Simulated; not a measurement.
# TaRu: a surface, (110), 3 layers, part 2 of 3

What do the surfaces of TaRu (110), 3 layers cost, and how tightly do they hold an electron? Methods of the runs shown: PAW. Its runs: bulk cell relaxed (PAW); bulk in the slab's orientation (PAW); the reference run (PAW); atoms relaxed (PAW); vacuum of 11 Å (PAW); core holes in 4f of Ta (PAW).

DFT PBE; a cell built from a prototype (CsCl type), not taken from measurement. Earlier steps stand in the parts before.

### Step 5. Slab as cut, PAW

input.yaml

```yaml
crystal:
  lattice:
    - [3.1738080103, 0.0, 0.0]
    - [0.0, 4.4884423326, 0.0]
    - [0.0, 0.0, 20.4884]
  atoms:
    - { symbol: Ta, position: [0.75, 0.25, 0.3904638153] }
    - { symbol: Ru, position: [0.25, 0.75, 0.3904638153] }
    - { symbol: Ta, position: [0.75, 0.75, 0.5] }
    - { symbol: Ru, position: [0.25, 0.25, 0.5] }
    - { symbol: Ta, position: [0.75, 0.25, 0.6095361847] }
    - { symbol: Ru, position: [0.25, 0.75, 0.6095361847] }
kpoints:
  mp_grid: { grid: [11, 8, 1] }
scf:
  occupations: { method: fermi_dirac, width: 0.05 }
hamiltonian:
  xc: pbe
  pseudopotentials: { kind: paw }
output:
  forces: true
  stress: true
  eigenvalues: true
  populations: true
efield:
  axis: 3
  amplitude: 0
  dipole_correction: true
```

Started as:

```sh
$ dft run input.yaml --threads 2 --pin off --max-ram 4096MiB --backend cpu --events-out ev --progress --plain --runs-dir out
```

The log of the run:

```text
Engine: dft
Pseudopotentials: kind: paw
Pseudopotential: Ta, paw, valence charge 13, recommended cutoff 420 eV (normal)
Pseudopotential: Ru, paw, valence charge 16, recommended cutoff 420 eV (normal)
Functional definition: PBE
  parameter kappa = 0.804
  parameter beta = 0.06672455060314922
  exchange = pbe_x(kappa = kappa, mu = beta*pi^2/3)
  correlation = pbe_c(beta = beta)
Crystal: 6 atoms, lattice volume = 291.867 Å³
Basis set: ecut = 420 eV, 5697 PW (Γ), exchange–correlation on 48×64×288 points (8 copies of the dense FFT grid, shifted against one another)
Bands: 53, of which v1, the nominal top of the filled ones, is band 44 counted from 1 (43 counted from 0)
Symmetry: 4 space group operations
k-points: 30 of 88
Non-local potential: Ta, projectors of the file, l = 0: 3, l = 1: 2, l = 2: 2, l = 3: 1
Non-local potential: Ru, projectors of the file, l = 0: 3, l = 1: 2, l = 2: 2, l = 3: 1
PAW form: soft (Blöchl's): semilocal exchange-correlation on the pseudo side does not see the compensation charge
PAW one-centre angular grid: Ta, 590 points (default); XC on 64 Gauss nodes
PAW one-centre angular grid: Ru, 590 points (default); XC on 64 Gauss nodes
Initial density: superposition of atomic densities (neutral atoms: chi_scale 0, normalization atom), corrected by the library's trained network
Initial wavefunctions: pseudopotential atomic-orbital guess
Functional: x = pbe(κ = 0.804, μ = 0.2195149727645171), c = pbe(β = 0.06672455060314922)
SCF iter   1: F=—  HF=-47430.682852 eV  |F-HF|=—  |Δ(HF+E_count)|=         —  Δρ=4.94e-3  dr2=3.49e-2  ethr=1.77e-3  p=-0.000 e·Å  D=-1.40e-14 V/Å  ΔV_dip=0.00 eV  dr2_dipole=3.28e-9  V_vac-E_F(+/−)=4.64/4.64 eV  ⟨swp⟩=9.8  Hψ=7545  notcnv=0
efield: sawtooth ramp at fractional position 0.9500 (placed from the atoms, in the widest stretch of the axis that holds none; the zero of the levels goes with the place), width 0.1000; the density the first Hamiltonian is built on has a dipole p = -0.000 e·Å; the dipole correction subtracts the counter field D = -1.40e-14 V/Å, which shifts the + side's vacuum level by +0.00 eV against the − side's; the planar-averaged density in the ramp window peaks in size at 2.7e-5 e/Å³
preconditioner: auto → LDOS  [metal: Δε(μ)=0.021 eV  Ē_g=4.073 eV  σ=0.050 eV  W_gap=0.10  n_scr=50 (ndim 8)  ℏωp=13.6 eV  f_vac=0.579  D(μ)=4.78/eV (n_scr^D=24)  β→1.0]
SCF iter   2: F=—  HF=-47430.682969 eV  |F-HF|=—  |Δ(HF+E_count)|=   1.17e-4  Δρ=2.63e-3  dr2=1.84e-2  ethr=4.01e-5  p=0.000 e·Å  D=1.02e-5 V/Å  ΔV_dip=-0.00 eV  dr2_dipole=1.41e-10  V_vac-E_F(+/−)=4.76/4.76 eV  ⟨swp⟩=2.4  Hψ=3434  notcnv=0  defer=8
SCF iter   3: F=—  HF=-47430.680315 eV  |F-HF|=—  |Δ(HF+E_count)|=   2.65e-3  Δρ=7.31e-4  dr2=2.27e-3  ethr=2.12e-5  p=0.000 e·Å  D=2.95e-6 V/Å  ΔV_dip=-0.00 eV  dr2_dipole=5.13e-10  V_vac-E_F(+/−)=4.74/4.74 eV  ⟨swp⟩=2.5  Hψ=2961  notcnv=0  defer=8
SCF iter   4: F=—  HF=-47430.680244 eV  |F-HF|=—  |Δ(HF+E_count)|=   7.06e-5  Δρ=2.69e-4  dr2=2.10e-4  ethr=2.60e-6  p=0.000 e·Å  D=2.12e-6 V/Å  ΔV_dip=-0.00 eV  dr2_dipole=4.55e-10  V_vac-E_F(+/−)=4.75/4.75 eV  ⟨swp⟩=2.5  Hψ=2274  notcnv=0  defer=8
SCF iter   5: F=—  HF=-47430.680243 eV  |F-HF|=—  |Δ(HF+E_count)|=   1.02e-6  Δρ=6.26e-5  dr2=1.41e-5  ethr=2.42e-7  p=0.000 e·Å  D=8.79e-7 V/Å  ΔV_dip=-0.00 eV  dr2_dipole=6.10e-11  V_vac-E_F(+/−)=4.74/4.74 eV  ⟨swp⟩=2.2  Hψ=2365  notcnv=0  defer=8
SCF iter   6: F=—  HF=-47430.680677 eV  |F-HF|=—  |Δ(HF+E_count)|=   4.34e-4  Δρ=4.10e-5  dr2=9.23e-6  ethr=1.62e-8  p=0.000 e·Å  D=2.86e-7 V/Å  ΔV_dip=-0.00 eV  dr2_dipole=1.17e-11  V_vac-E_F(+/−)=4.74/4.74 eV  ⟨swp⟩=3.1  Hψ=2979  notcnv=0  defer=8
SCF iter   7: F=—  HF=-47430.680677 eV  |F-HF|=—  |Δ(HF+E_count)|=   4.16e-8  Δρ=7.61e-6  dr2=4.70e-7  ethr=1.06e-8  p=0.000 e·Å  D=3.51e-8 V/Å  ΔV_dip=-0.00 eV  dr2_dipole=5.32e-12  V_vac-E_F(+/−)=4.74/4.74 eV  ⟨swp⟩=2.0  Hψ=2050  notcnv=0  defer=8
SCF iter   8: F=-47430.680677 eV  HF=-47430.680677 eV  |F-HF|=5.31e-8  |Δ(HF+E_count)|=   6.06e-8  Δρ=2.88e-6  dr2=2.80e-8  ethr=1.15e-10  p=0.000 e·Å  D=1.28e-9 V/Å  ΔV_dip=-0.00 eV  dr2_dipole=4.15e-13  V_vac-E_F(+/−)=4.74/4.74 eV  ⟨swp⟩=11.7  Hψ=7580  notcnv=0
SCF 1 converged in 8 iterations: F = -47430.680677 eV  dr2 = 2.80e-8
SCF converged after 8 iterations
Free energy (F): -47430.680677 eV
Harris-Foulkes:  -47430.680677 eV  (|F-HF|=5.31e-8)
Internal energy: -47430.639361 eV  (E = F + TS)
E sigma→0 (E₀):  -47430.660019 eV
Entropy (-TS):   -0.041317 eV (-6.886 meV/atom)
Fermi energy:    3.846843 eV
Dipole field:    D = 0.000001 V/Å  (p = 0.000001 e·Å, saw-weighted, corrected)
Work function:   Φ+ = 4.7396 eV   Φ− = 4.7396 eV
Levels:          The Fermi level and band energies are counted from a zero that moves with the ramp; work functions are not
--- Per-component energies (eV) ---
  E_band       = -2024.674707
  E_kinetic    = 2625.153352
  E_local      = -82407.185828  (includes V_loc(G=0)·N_el)
  E_nonlocal   = 1072.698959
  E_hartree    = 39503.408303
  E_xc         = -1219.136694
  E_vxc        = -1318.967181  (∫ρ·V_xc dr)
  E_paw        = -35571.167375  (= ΣΔE_a)
  E_vpaw       = -1003.160380  (= ΣTr[D̂ρ^β])
  E_aug_tail   = -0.000112  (compensation charges beyond the density's cutoff)
  E_efield     = 0.000000  (sawtooth field / dipole correction)
  E_vefield    = 0.000000  (∫n·V_field dr)
  E_ewald      = 28565.590033
  E_smearing   = -0.041317  (= −TS)
  E_closure    = -0.000000  (closes the sum)
  Σ components = -47430.680677   (vs F -47430.680677, Δ=0.00e0)
--- Forces (eV/Å), atoms counted from 1 ---
  atom   1  Ta     0.00000000     0.00000000    -0.45235634
  atom   2  Ru     0.00000000     0.00000000     1.68298279
  atom   3  Ta     0.00000000     0.00000000    -0.00000020
  atom   4  Ru     0.00000000     0.00000000    -0.00000038
  atom   5  Ta     0.00000000     0.00000000     0.45235679
  atom   6  Ru     0.00000000     0.00000000    -1.68298269
  max |Σ_I F_I| component: 2.11e-8 eV/Å
--- Stress (GPa, compression-positive) ---
       -6.278459       0.000000       0.000000
        0.000000      -4.088627       0.000000
        0.000000       0.000000      -3.032027
  P = ⅓ Tr σ = -4.4664 GPa (-44.664 kbar)
--- Band table (eV; the first three rows and the last of 30) ---
  k-point 0: bands = ["-69.2716", "-68.5942", "-68.5939", "-64.7749", "-64.7733", "-64.7456", "-39.3405", "-39.2637", "-39.2523", "-38.7035", "-38.7009", "-38.5502", "-38.5494", "-38.5343", "-38.5276", "-31.3829", "-31.3718", "-31.2993", "-31.1396", "-31.1195", "-31.1164", "-31.0914", "-31.0053", "-31.0003", "-3.9468", "-2.0914", "-1.7943", "-1.6066", "-1.1378", "-0.9716", "-0.3542", "0.2647", "0.7429", "0.7566", "1.2231", "1.6323", "1.8051", "1.9649", "2.4484", "2.8075", "3.0085", "3.0805", "4.2795", "4.3203", "4.5679", "4.8015", "4.9000", "5.1752", "5.2859", "5.4074", "5.7217", "6.2990", "6.4029"]
  k-point 1: bands = ["-69.2716", "-68.5941", "-68.5938", "-64.7748", "-64.7735", "-64.7460", "-39.3403", "-39.2637", "-39.2499", "-38.7006", "-38.6989", "-38.5499", "-38.5491", "-38.5345", "-38.5272", "-31.3904", "-31.3798", "-31.2829", "-31.1771", "-31.1175", "-31.1014", "-31.0913", "-31.0065", "-31.0017", "-3.7788", "-1.9344", "-1.6615", "-1.5246", "-1.0513", "-0.8933", "-0.2518", "0.4093", "0.7610", "0.7859", "1.3590", "1.7572", "1.8177", "1.9511", "2.4024", "2.8337", "2.8456", "2.9866", "4.1214", "4.1598", "4.3410", "4.5100", "4.6405", "4.9891", "5.3091", "5.4713", "5.6371", "6.1626", "6.4576"]
  k-point 2: bands = ["-69.2713", "-68.5939", "-68.5936", "-64.7745", "-64.7739", "-64.7472", "-39.3396", "-39.2638", "-39.2441", "-38.6940", "-38.6937", "-38.5493", "-38.5484", "-38.5351", "-38.5262", "-31.4219", "-31.3713", "-31.2551", "-31.2250", "-31.1272", "-31.1199", "-31.0672", "-31.0093", "-31.0049", "-3.3009", "-1.5031", "-1.4150", "-1.2464", "-0.8057", "-0.6689", "0.0335", "0.7844", "0.8216", "0.9057", "1.7190", "1.8312", "1.8317", "2.0899", "2.3014", "2.5276", "2.6694", "2.9124", "3.5429", "3.5814", "3.8494", "4.1489", "4.4696", "4.5206", "5.0065", "5.3338", "5.3637", "5.7643", "6.2292"]
  k-point 29: bands = ["-69.2639", "-68.5866", "-68.5866", "-64.7620", "-64.7620", "-64.7364", "-39.4560", "-39.2539", "-39.2382", "-38.6891", "-38.6846", "-38.6642", "-38.6582", "-38.5206", "-38.5189", "-31.3937", "-31.3805", "-31.3445", "-31.2704", "-31.2578", "-31.2249", "-31.1761", "-31.1259", "-31.0304", "-1.6580", "-1.3927", "-1.2706", "-1.0838", "-0.3823", "-0.0306", "0.1668", "0.3342", "0.4398", "0.6101", "0.9128", "0.9951", "1.9563", "2.2102", "2.9118", "3.5032", "3.7202", "4.1283", "4.2576", "4.8248", "4.9336", "5.0689", "5.2972", "5.4449", "5.4468", "5.5981", "5.7244", "6.1751", "6.7425"]
--- Löwdin populations: 6 sites ---
  site symbol       q [e]
     0     Ta     12.6405
     1     Ru     16.1989
     2     Ta     12.5988
     3     Ru     16.1062
     4     Ta     12.6405
     5     Ru     16.1989
  spilling = 0.007083 (of n_electrons = 87.000000)
```

Run time: 13 s. Hardware: 2 threads of Intel Xeon 6975P-C (Granite Rapids), shared host; peak memory 0.74 GiB.

Read from it: no gap; largest force 1.683 eV/Å; work function 4.74 eV.

### Step 6. Atoms relaxed, PAW

input.yaml, as its differences from that of step 5:

```diff
@@ -23,3 +23,5 @@
   eigenvalues: true
-  populations: true
+relax:
+  f_tol: 0.01
+  max_steps: 40
 efield:
```

Started as:

```sh
$ dft run input.yaml --threads 2 --pin off --max-ram 4096MiB --backend cpu --events-out ev --progress --plain --runs-dir out
```

The log of the run (excerpt; [...] marks lines left out):

```text
Warning: output.stress: scf.convergence.dr2_threshold = 1e-7 eV (the SCF's general default) is looser than the 6e-10 eV advised for a printed stress (1e-10 eV for each atom of the cell: 6). What an SCF threshold leaves in a stress goes as its square root, and in the free energy as the [...]
Pseudopotentials: kind: paw
Pseudopotential: Ta, paw, valence charge 13, recommended cutoff 420 eV (normal)
Pseudopotential: Ru, paw, valence charge 16, recommended cutoff 420 eV (normal)
Functional definition: PBE
[...]
Crystal: 6 atoms, lattice volume = 291.867 Å³
[...]
relax step   1: F+E_penalty+E_count = -47430.68067718 eV  Δ(F+E_penalty+E_count) = +0.000e0 eV  max|allowed force component| = 1.683e0 eV/Å  Δτ_max = 0.0000 Å  (7 SCF iters, dr2 threshold 2.50e-6 eV, accepted)
[...]
relax step   2: F+E_penalty+E_count = -47431.00852950 eV  Δ(F+E_penalty+E_count) = -3.279e-1 eV  max|allowed force component| = 3.105e-1 eV/Å  Δτ_max = 0.1950 Å  (7 SCF iters, dr2 threshold 1.00e-4 eV, accepted)
[...]
relax step   3: F+E_penalty+E_count = -47431.01627288 eV  Δ(F+E_penalty+E_count) = -7.743e-3 eV  max|allowed force component| = 9.878e-3 eV/Å  Δτ_max = 0.0241 Å  (6 SCF iters, dr2 threshold 6.03e-6 eV, accepted)
[...]
```

### Step 7. The log goes on: atoms relaxed, PAW files

The log, continued (excerpt; [...] marks lines left out):

```text
SCF iter   1: F=—  HF=-47431.016205 eV  |F-HF|=—  |Δ(HF+E_count)|=         —  Δρ=1.51e-5  dr2=6.53e-7  ethr=7.52e-10  p=-0.000 e·Å  D=-1.96e-8 V/Å  ΔV_dip=0.00 eV  dr2_dipole=7.82e-16  V_vac-E_F(+/−)=4.52/4.52 eV  ⟨swp⟩=1.0  Hψ=3900  notcnv=0
[...]
relax step   4: F+E_penalty+E_count = -47431.01627315 eV  Δ(F+E_penalty+E_count) = -2.706e-7 eV  max|allowed force component| = 1.038e-2 eV/Å  Δτ_max = 0.0000 Å  (5 SCF iters, accepted)
[...]
  atoms:
    - { symbol: Ta, position: [0.7500000000000001, 0.25, 0.38836273499979496] }
    - { symbol: Ru, position: [0.25000000000000006, 0.7500000000000001, 0.39875708078945865] }
    - { symbol: Ta, position: [0.7500000000000001, 0.7500000000000001, 0.4999999925743722] }
    - { symbol: Ru, position: [0.25000000000000006, 0.25, 0.5000000064876716] }
    - { symbol: Ta, position: [0.7500000000000001, 0.25, 0.6116372804180241] }
    - { symbol: Ru, position: [0.25000000000000006, 0.7500000000000001, 0.6012429047306788] }
```

Run time: 52 s. Hardware: 2 threads of Intel Xeon 6975P-C (Granite Rapids), shared host; peak memory 0.77 GiB.

Relaxation path:

```csv
step,energy from step 1 (eV/cell),largest force component (eV/Å)
1,0.0000,1.6830
2,-0.3279,0.3105
3,-0.3356,0.0099
4,-0.3356,0.0104
5,-0.3356,0.0028
```

Step 1 is the start. Step 4 solves the same geometry again.

The largest move, 0.17 Å, is shared by several atoms, Ru6 among them.

Result: no gap; work function 4.52 eV.

[end of part 2 of 3]
